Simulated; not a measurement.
# AcP2 (fluorite): how the settings move a single-point run

How sensitive is a single-point run of AcP2 (fluorite) to its settings? A reference run comes first, then five runs with altered input.

Program: an electronic-structure code. Level of theory: reference: DFT PBEsol, scalar-relativistic, plane waves, PAW. These are calculated values, not measurements.

1 further run of the same task is left out (it didn't finish).

## Step 1: The system as given

Symmetry: Fm-3m, No. 225, cubic system. The conventional cell has a = 6.946 Å, b = 6.946 Å, c = 6.946 Å, α = 90.00°, β = 90.00°, γ = 90.00°. Around Ac (site symmetry m-3m) lie 8 P at 3.01 Å. P (site symmetry -43m) is surrounded by 4 Ac at 3.01 Å.

Structure file:

```
CELL_PARAMETERS angstrom
0.00000 3.47278 3.47278
3.47278 0.00000 3.47278
3.47278 3.47278 0.00000
ATOMIC_POSITIONS crystal
Ac 0.00000 0.00000 0.00000
P 0.25000 0.25000 0.25000
P 0.75000 0.75000 0.75000
```

## Step 2: The reference run

Input file input.yaml:

```yaml
crystal:
  lattice:
    - [0.0, 3.4727813012, 3.4727813012]
    - [3.4727813012, 0.0, 3.4727813012]
    - [3.4727813012, 3.4727813012, 0.0]
  atoms:
    - { symbol: Ac, position: [0.0, 0.0, 0.0] }
    - { symbol: P, position: [0.25, 0.25, 0.25] }
    - { symbol: P, position: [0.75, 0.75, 0.75] }
basis:
  ecutwfc: 600
  ecutrho_ratio: 5
kpoints:
  mp_grid: { grid: [8, 8, 8] }
hamiltonian:
  xc: pbesol
scf:
  occupations: { method: gaussian, width: 0.05 }
output:
  forces: true
  stress: true
  eigenvalues: true
```

Launch:

```console
> dft run input.yaml --threads 4 --pin off --max-ram 4096MiB --backend cpu --events-out ev --progress --plain --runs-dir out
```

The main lines of its log:

```text
[...]
Basis set: ecut = 600 eV, 2741 PW (Γ), exchange–correlation on 90×90×90 points (8 copies of the dense FFT grid, shifted against one another)
[...]
k-points: 29 of 512
[...]
SCF iter   1: F=—  HF=-17339.455126 eV  |F-HF|=—  |Δ(HF+E_count)|=         —  Δρ=2.39e-2  dr2=9.88e-1  ethr=3.10e-3  ⟨swp⟩=11.9  Hψ=4240  notcnv=0
preconditioner: auto → Kerker (q_TF=auto, 2.312 Å⁻¹)  [metal: Δε(μ)=0.044 eV  Ē_g=9.912 eV  σ=0.050 eV  W_gap=0.46  n_scr=14 (ndim 8)  ℏωp=17.7 eV  f_vac=0.000  D(μ)=3.17/eV (n_scr^D=26)]
SCF iter   2: F=—  HF=-17339.240530 eV  |F-HF|=—  |Δ(HF+E_count)|=   2.15e-1  Δρ=1.43e-2  dr2=3.94e-1  ethr=3.10e-3  ⟨swp⟩=3.0  Hψ=1006  notcnv=0  defer=8
[...]
SCF iter   7: F=—  HF=-17339.106874 eV  |F-HF|=—  |Δ(HF+E_count)|=   5.74e-5  Δρ=1.68e-5  dr2=1.47e-7  ethr=3.59e-8  ⟨swp⟩=3.1  Hψ=1169  notcnv=0  defer=10
SCF iter   8: F=-17339.106875 eV  HF=-17339.106875 eV  |F-HF|=1.48e-8  |Δ(HF+E_count)|=   8.58e-7  Δρ=3.12e-6  dr2=6.37e-9  ethr=3.23e-10  ⟨swp⟩=12.3  Hψ=3509  notcnv=0
[...]
SCF converged after 8 iterations
Free energy (F): -17339.106875 eV
[...]
E sigma→0 (E₀):  -17339.104623 eV
[...]
Fermi energy:    8.744813 eV
[...]
  P = ⅓ Tr σ = -0.0018 GPa (-0.018 kbar)
[...]
```

It took 2.2 s on 4 threads of Intel Xeon Platinum 8259CL at 2.50GHz (Skylake/Cascade Lake), shared host; peak memory 0.65 GiB.

## Step 3: Variant: ecutwfc 600 eV

input.yaml: that of step 2 with these lines changed.

```diff
@@ -10,3 +10,3 @@
 basis:
-  ecutwfc: 600
+  ecutwfc: "600 eV"
   ecutrho_ratio: 5
@@ -21,2 +21 @@
   stress: true
-  eigenvalues: true
```

Launch:

```console
> dft run input.yaml --threads 4 --pin off --max-ram 4096MiB --backend cpu --events-out ev --progress --plain --runs-dir out
```

The program printed (excerpt; [...] marks lines left out):

```text
Warning: RAYON_NUM_THREADS=4 ignored (pool sized by the plan → 4); use --threads N
[...]
Pseudopotentials: kind: paw
Pseudopotential: Ac, paw, valence charge 21, recommended cutoff 590 eV (normal), Ac.paw
Pseudopotential: P, paw, valence charge 5, recommended cutoff 420 eV (normal), P.paw
Functional definition: PBEsol
[...]
Crystal: 3 atoms, lattice volume = 83.765 Å³
Basis set: ecut = 600 eV, 2741 PW (Γ), exchange–correlation on 90×90×90 points (8 copies of the dense FFT grid, shifted against one another)
Bands: 20, of which v1, the nominal top of the filled ones, is band 16 counted from 1 (15 counted from 0)
Symmetry: 48 space group operations
Space group: Fm-3m (ITA 225), of the structure as read, at distance tolerance 4.4e-5 Å
k-points: 29 of 512
[...]
SCF iter   1: F=—  HF=-17339.455126 eV  |F-HF|=—  |Δ(HF+E_count)|=         —  Δρ=2.39e-2  dr2=9.88e-1  ethr=3.10e-3  ⟨swp⟩=11.9  Hψ=4240  notcnv=0
[...]
SCF iter   8: F=-17339.106875 eV  HF=-17339.106875 eV  |F-HF|=1.48e-8  |Δ(HF+E_count)|=   8.58e-7  Δρ=3.12e-6  dr2=6.37e-9  ethr=3.23e-10  ⟨swp⟩=6.0  Hψ=2193  notcnv=0
[...]
SCF converged after 8 iterations
Free energy (F): -17339.106875 eV
[...]
E sigma→0 (E₀):  -17339.104623 eV
Entropy (-TS):   -0.004504 eV (-1.501 meV/atom)
Fermi energy:    8.744813 eV
[...]
--- Forces (eV/Å), atoms counted from 1 ---
  atom   1  Ac    -0.00000000     0.00000000     0.00000000
  atom   2  P      0.00000000    -0.00000000    -0.00000000
  atom   3  P      0.00000000     0.00000000     0.00000000
[...]
--- Stress (GPa, compression-positive) ---
       -0.001844       0.000000       0.000000
        0.000000      -0.001844      -0.000000
        0.000000       0.000000      -0.001844
  P = ⅓ Tr σ = -0.0018 GPa (-0.018 kbar)
```

Wall time 1.9 s (4 threads of Intel Xeon Platinum 8259CL at 2.50GHz (Skylake/Cascade Lake), shared host); peak memory 0.62 GiB.

The changed keys (ecutwfc) make no visible difference here (energy 0.0 meV/atom).

## Step 4: Variant: ecutrho_ratio 12, occupations.method methfessel_paxton, occupations.width 0.005, n_extra_bands 1

input.yaml: that of step 2 with these lines changed.

```diff
@@ -11,3 +11,3 @@
   ecutwfc: 600
-  ecutrho_ratio: 5
+  ecutrho_ratio: 12
 kpoints:
@@ -17,3 +17,4 @@
 scf:
-  occupations: { method: gaussian, width: 0.05 }
+  occupations: { method: methfessel_paxton, width: 0.005 }
+  n_extra_bands: 1
 output:
@@ -21,2 +22 @@
   stress: true
-  eigenvalues: true
```

Launch:

```console
> dft run input.yaml --threads 4 --pin off --max-ram 4096MiB --backend cpu --events-out ev --progress --plain --runs-dir out
```

The program printed (excerpt; [...] marks lines left out):

```text
Warning: RAYON_NUM_THREADS=4 ignored (pool sized by the plan → 4); use --threads N
scf.n_extra_bands = 1 over 16 filled bands (N_el = 31.0): the run solves 17 bands
[...]
[... 4 set-up lines as earlier in the session ...]
[...]
Crystal: 3 atoms, lattice volume = 83.765 Å³
Basis set: ecut = 600 eV, 2741 PW (Γ), exchange–correlation on 144×144×144 points (8 copies of the dense FFT grid, shifted against one another)
Bands: 17, of which v1, the nominal top of the filled ones, is band 16 counted from 1 (15 counted from 0)
[... 2 set-up lines as earlier in the session ...]
k-points: 29 of 512
[...]
Stability not checked: this state was not tested for a lower state beside it, because cold or Methfessel-Paxton smearing, or corrected tetrahedra, fill the levels in a way that the test cannot read (fill_not_monotonic; see scf.lower_state_search)
Free energy (F): -17339.104139 eV
[...]
E sigma→0 (E₀):  -17339.104130 eV
Entropy (-TS):   -0.000038 eV (-0.013 meV/atom)
Fermi energy:    8.756957 eV
[...]
--- Forces (eV/Å), atoms counted from 1 ---
  atom   1  Ac    -0.00000000     0.00000000     0.00000000
  atom   2  P     -0.00000000     0.00000000     0.00000000
  atom   3  P      0.00000000     0.00000000    -0.00000000
[...]
--- Stress (GPa, compression-positive) ---
        0.040354      -0.000000      -0.000000
        0.000000       0.040354       0.000000
        0.000000       0.000000       0.040354
  P = ⅓ Tr σ = 0.0404 GPa (0.404 kbar)
--- Band table (eV; the first three rows and the last of 29) ---
  k-point 0: bands = ["-64.2709", "-64.2709", "-64.2592", "-64.2592", "-64.2592", "-25.2440", "-5.1284", "-5.1284", "-5.1284", "-1.6674", "0.7616", "5.6542", "5.6542", "5.6542", "9.3077", "9.3077", "9.3077"]
[...]
```

It took 3.2 s on 4 threads of Intel Xeon Platinum 8259CL at 2.50GHz (Skylake/Cascade Lake), shared host; peak memory 1.2 GiB.

Changing the numerical grids, smearing and band count hardly moves the energy: +0.2 meV/atom. Cost: 7 SCF cycles against 8, 3.2 s against 2.2 s.

## Step 5: Variant: symmetry.detect false

input.yaml: that of step 2 with these lines changed.

```diff
@@ -9,2 +9,3 @@
     - { symbol: P, position: [0.75, 0.75, 0.75] }
+  symmetry: { detect: false }
 basis:
@@ -21,2 +22,5 @@
   stress: true
-  eigenvalues: true
+  write_density: true
+  write_potential: true
+  elf: true
+  volumetric_format: npy
```

Launch:

```console
> dft run input.yaml --threads 4 --pin off --max-ram 4096MiB --backend cpu --events-out ev --progress --plain --runs-dir out
```

The program printed (excerpt; [...] marks lines left out):

```text
Warning: RAYON_NUM_THREADS=4 ignored (pool sized by the plan → 4); use --threads N
[...]
[... 4 set-up lines as earlier in the session ...]
[...]
Crystal: 3 atoms, lattice volume = 83.765 Å³
Basis set: ecut = 600 eV, 2741 PW (Γ), exchange–correlation on 90×90×90 points (8 copies of the dense FFT grid, shifted against one another)
Bands: 20, of which v1, the nominal top of the filled ones, is band 16 counted from 1 (15 counted from 0)
Symmetry: 1 space group operations
k-points: 260 of 512 (time reversal used)
[...]
SCF iter   1: F=—  HF=-17339.455160 eV  |F-HF|=—  |Δ(HF+E_count)|=         —  Δρ=2.39e-2  dr2=9.88e-1  ethr=3.10e-3  ⟨swp⟩=11.7  Hψ=37917  notcnv=0
[...]
SCF iter   8: F=-17339.106875 eV  HF=-17339.106875 eV  |F-HF|=3.53e-9  |Δ(HF+E_count)|=   8.68e-7  Δρ=5.05e-6  dr2=3.86e-8  ethr=3.23e-10  ⟨swp⟩=17.9  Hψ=48658  notcnv=0
[...]
SCF converged after 8 iterations
Free energy (F): -17339.106875 eV
[...]
E sigma→0 (E₀):  -17339.104623 eV
Entropy (-TS):   -0.004504 eV (-1.501 meV/atom)
Fermi energy:    8.744814 eV
[...]
--- Forces (eV/Å), atoms counted from 1 ---
  atom   1  Ac    -0.00000119    -0.00000023     0.00000119
  atom   2  P      0.00000008    -0.00000009    -0.00000006
  atom   3  P     -0.00000001     0.00000006    -0.00000006
[...]
--- Stress (GPa, compression-positive) ---
       -0.001836      -0.000000      -0.000001
       -0.000000      -0.001836       0.000000
       -0.000001       0.000000      -0.001835
  P = ⅓ Tr σ = -0.0018 GPa (-0.018 kbar)
--- Band table (eV; the first three rows and the last of 260) ---
  k-point 0: bands = ["-64.2720", "-64.2720", "-64.2597", "-64.2597", "-64.2597", "-25.2449", "-5.1292", "-5.1292", "-5.1292", "-1.6663", "0.7630", "5.6548", "5.6548", "5.6548", "9.3086", "9.3086", "9.3086", "11.1472", "11.1472", "13.9015"]
[...]
```

Wall time 26 s (4 threads of Intel Xeon Platinum 8259CL at 2.50GHz (Skylake/Cascade Lake), shared host); peak memory 1 GiB.

Energy and cycle count are those of the reference, so the change (use of symmetry) left the result and the number of cycles as they were.

## Step 6: A further run, with the input changed

input.yaml: that of step 2 with these lines changed.

```diff
@@ -10,3 +10,3 @@
 basis:
-  ecutwfc: 600
+  ecutwfc: "550 eV"
   ecutrho_ratio: 5
@@ -16,4 +16,6 @@
   xc: pbesol
+  pseudopotentials: { kind: paw, source: jth }
 scf:
   occupations: { method: gaussian, width: 0.05 }
+  mixing: { algorithm: broyden, beta: 0.7 }
 output:
@@ -21,2 +23 @@
   stress: true
-  eigenvalues: true
```

Launch:

```console
> dft run input.yaml --threads 4 --pin off --max-ram 4096MiB --backend cpu --events-out ev --progress --plain --runs-dir out
```

The program printed:

```text
Error: inconsistent input (hamiltonian.pseudopotentials.source, hamiltonian.xc, hamiltonian.pseudopotentials.xc_functional): this build's library has no table of `source: jth` for `kind: paw` and the PBEsol files: it has one for `kind: paw` and the PBE files, or for `kind: paw` and the LDA files. Leave `source` out
```

Run time: 0.03 s. Hardware: 4 threads of Intel Xeon Platinum 8259CL at 2.50GHz (Skylake/Cascade Lake), shared host; peak memory 0.052 GiB.

## Step 7: What went wrong

The program refused the input before any cycle. The line that matters: «inconsistent input (hamiltonian.pseudopotentials.source, hamiltonian.xc ...»

Look at the input: hamiltonian.pseudopotentials.kind is paw; hamiltonian.pseudopotentials.source is jth. The program refuses this combination of settings.

What to do: delete hamiltonian.pseudopotentials.kind and hamiltonian.pseudopotentials.source (the default then holds).

## Step 8: Changed: occupations.method cold, occupations.width 0.001

input.yaml: that of step 2 with these lines changed.

```diff
@@ -17,3 +17,3 @@
 scf:
-  occupations: { method: gaussian, width: 0.05 }
+  occupations: { method: cold, width: 0.001 }
 output:
@@ -21,2 +21 @@
   stress: true
-  eigenvalues: true
```

Launch:

```console
> dft run input.yaml --threads 4 --pin off --max-ram 4096MiB --backend cpu --events-out ev --progress --plain --runs-dir out
```

The program printed (excerpt; [...] marks lines left out):

```text
Warning: RAYON_NUM_THREADS=4 ignored (pool sized by the plan → 4); use --threads N
[...]
[... 4 set-up lines as earlier in the session ...]
[...]
Crystal: 3 atoms, lattice volume = 83.765 Å³
Basis set: ecut = 600 eV, 2741 PW (Γ), exchange–correlation on 90×90×90 points (8 copies of the dense FFT grid, shifted against one another)
Bands: 20, of which v1, the nominal top of the filled ones, is band 16 counted from 1 (15 counted from 0)
[... 2 set-up lines as earlier in the session ...]
k-points: 29 of 512
[...]
SCF iter   1: F=—  HF=-17339.452846 eV  |F-HF|=—  |Δ(HF+E_count)|=         —  Δρ=2.39e-2  dr2=9.96e-1  ethr=3.10e-3  ⟨swp⟩=12.4  Hψ=4287  notcnv=0
[...]
SCF iter   6: F=-17339.104100 eV  HF=-17339.104100 eV  |F-HF|=1.62e-8  |Δ(HF+E_count)|=   6.74e-7  S|Δr|=    0.00e0  Δρ=7.97e-6  dr2=3.49e-8  ethr=3.23e-10  ⟨swp⟩=6.7  Hψ=2514  notcnv=0
[...]
SCF converged after 6 iterations
Stability not checked: this state was not tested for a lower state beside it, because cold or Methfessel-Paxton smearing, or corrected tetrahedra, fill the levels in a way that the test cannot read (fill_not_monotonic; see scf.lower_state_search)
Free energy (F): -17339.104100 eV
[...]
E sigma→0 (E₀):  -17339.104097 eV
Entropy (-TS):   -0.000008 eV (-0.003 meV/atom)
Fermi energy:    8.755757 eV
[...]
--- Forces (eV/Å), atoms counted from 1 ---
  atom   1  Ac    -0.00000000     0.00000000    -0.00000000
  atom   2  P      0.00000000     0.00000000     0.00000000
  atom   3  P      0.00000000    -0.00000000     0.00000000
[...]
--- Stress (GPa, compression-positive) ---
        0.039845      -0.000000       0.000000
       -0.000000       0.039845       0.000000
        0.000000      -0.000000       0.039845
  P = ⅓ Tr σ = 0.0398 GPa (0.398 kbar)
```

Run time: 1.7 s. Hardware: 4 threads of Intel Xeon Platinum 8259CL at 2.50GHz (Skylake/Cascade Lake), shared host; peak memory 0.65 GiB.

Changing the smearing hardly moves the energy: +0.2 meV/atom. Cost: 6 SCF cycles against 8.

## Step 9: Side by side

| run | ending | energy change | pressure (GPa) | gap (eV) | force (eV/Å) | cycles | time |
| --- | --- | --- | --- | --- | --- | --- | --- |
| reference | converged | 0 | 0.0 | 0.00 | 0.00 | 8 | 2.2 s |
| 1: ecutwfc 600 eV | converged | 0.0 meV/atom | 0.0 | 0.00 | 0.00 | 8 | 1.9 s |
| 2: ecutrho_ratio 12, occupations.method methfessel_paxton, occupations.width 0.005, n_extra_bands 1 | converged | +0.2 meV/atom (σ→0) | 0.0 | 0.00 | 0.00 | 7 | 3.2 s |
| 3: symmetry.detect false | converged | 0.0 meV/atom | 0.0 | 0.00 | 0.00 | 8 | 26 s |
| 4: ecutwfc 550 eV, pseudopotentials.kind paw, pseudopotentials.source jth, mixing.algorithm broyden, mixing.beta 0.7 | refused | - | - | - | - | - | 0.03 s |
| 5: occupations.method cold, occupations.width 0.001 | converged | +0.2 meV/atom (σ→0) | 0.0 | 0.00 | 0.00 | 6 | 1.7 s |

Times don't compare one to one where runs were asked for different outputs or read a saved state (see the inputs); cycles may leave out searches for a lower state.

Residual by cycle in the longest SCF loop of each run; runs are numbered as in the table. The quantity is the density residual dr2, in eV.

| cycle | reference | run 1 | run 2 | run 3 | run 5 |
| --- | --- | --- | --- | --- | --- |
| 1 | 0.988 | 0.988 | 0.986 | 0.988 | 0.996 |
| 2 | 0.394 | 0.394 | 0.0606 | 0.394 | 0.0471 |
| 3 | 0.0281 | 0.0281 | 0.00886 | 0.0281 | 0.00783 |
| 4 | 0.00219 | 0.00219 | 1.7e-4 | 0.00219 | 8.2e-5 |
| 5 | 2.1e-4 | 2.1e-4 | 2.3e-6 | 2.0e-4 | 9.0e-7 |
| 6 | 1.1e-5 | 1.1e-5 | 3.6e-8 | 1.1e-5 | 3.5e-8 |
| 7 | 1.5e-7 | 1.5e-7 | 8.1e-10 | 1.9e-7 | - |
| 8 | 6.4e-9 | 6.4e-9 | - | 3.9e-8 | - |

What this shows: 1 of the 5 altered inputs did not end normally.
